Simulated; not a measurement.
# SrTl3: the cost of one run

Computed with an electronic-structure code (DFT PBE, scalar-relativistic, plane waves, PAW, unless a step's input says otherwise).

### Step 1. Starting point

It takes space group Pm-3m (No. 221, cubic). The conventional cell has a = 4.944 Å, b = 4.944 Å, c = 4.944 Å, α = 90.00°, β = 90.00°, γ = 90.00°. Sr (site symmetry m-3m) has 12 Tl at 3.50 Å as nearest neighbours. Tl (site symmetry 4/mmm) has 4 Sr at 3.50 Å and 8 Tl at 3.50 Å as nearest neighbours.

Structure file:

```cif
data_structure
_symmetry_space_group_name_H-M 'P 1'
_symmetry_Int_Tables_number 1
_cell_length_a 4.9442
_cell_length_b 4.9442
_cell_length_c 4.9442
_cell_angle_alpha 90.000
_cell_angle_beta 90.000
_cell_angle_gamma 90.000
_cell_volume 120.86
loop_
_atom_site_label
_atom_site_type_symbol
_atom_site_fract_x
_atom_site_fract_y
_atom_site_fract_z
_atom_site_occupancy
Sr1 Sr 0.00000 0.00000 0.00000 1
Tl1 Tl 0.00000 0.50000 0.50000 1
Tl2 Tl 0.50000 0.00000 0.50000 1
Tl3 Tl 0.50000 0.50000 0.00000 1
```

The structure comes from the Materials Project (structure only).

### Step 2. A distortion that keeps the symmetry

The change: strain xx, yy, zz, yz, xz, xy = -0.8, -0.8, -0.8, +0.0, +0.0, +0.0 %.

Contents of input.yaml:

```yaml
crystal:
  lattice:
    - [4.9067598386, 0.0, 0.0]
    - [0.0, 4.9067598386, 0.0]
    - [0.0, 0.0, 4.9067598386]
  atoms:
    - { symbol: Sr, position: [0.0, 0.0, 0.0] }
    - { symbol: Tl, position: [0.0, 0.5, 0.5] }
    - { symbol: Tl, position: [0.5, 0.0, 0.5] }
    - { symbol: Tl, position: [0.5, 0.5, 0.0] }
basis:
  ecutwfc: 420
kpoints:
  mp_grid: { grid: [8, 8, 8] }
hamiltonian:
  xc: pbe
scf:
  occupations: { method: gaussian, width: 0.1 }
output:
  forces: true
  stress: true
  eigenvalues: true
```

**Question.** How long does this run take on 1 thread of an Arm CPU, shared host, and how much memory does it need?

About 5.7 s, with a peak of 0.39 GiB.
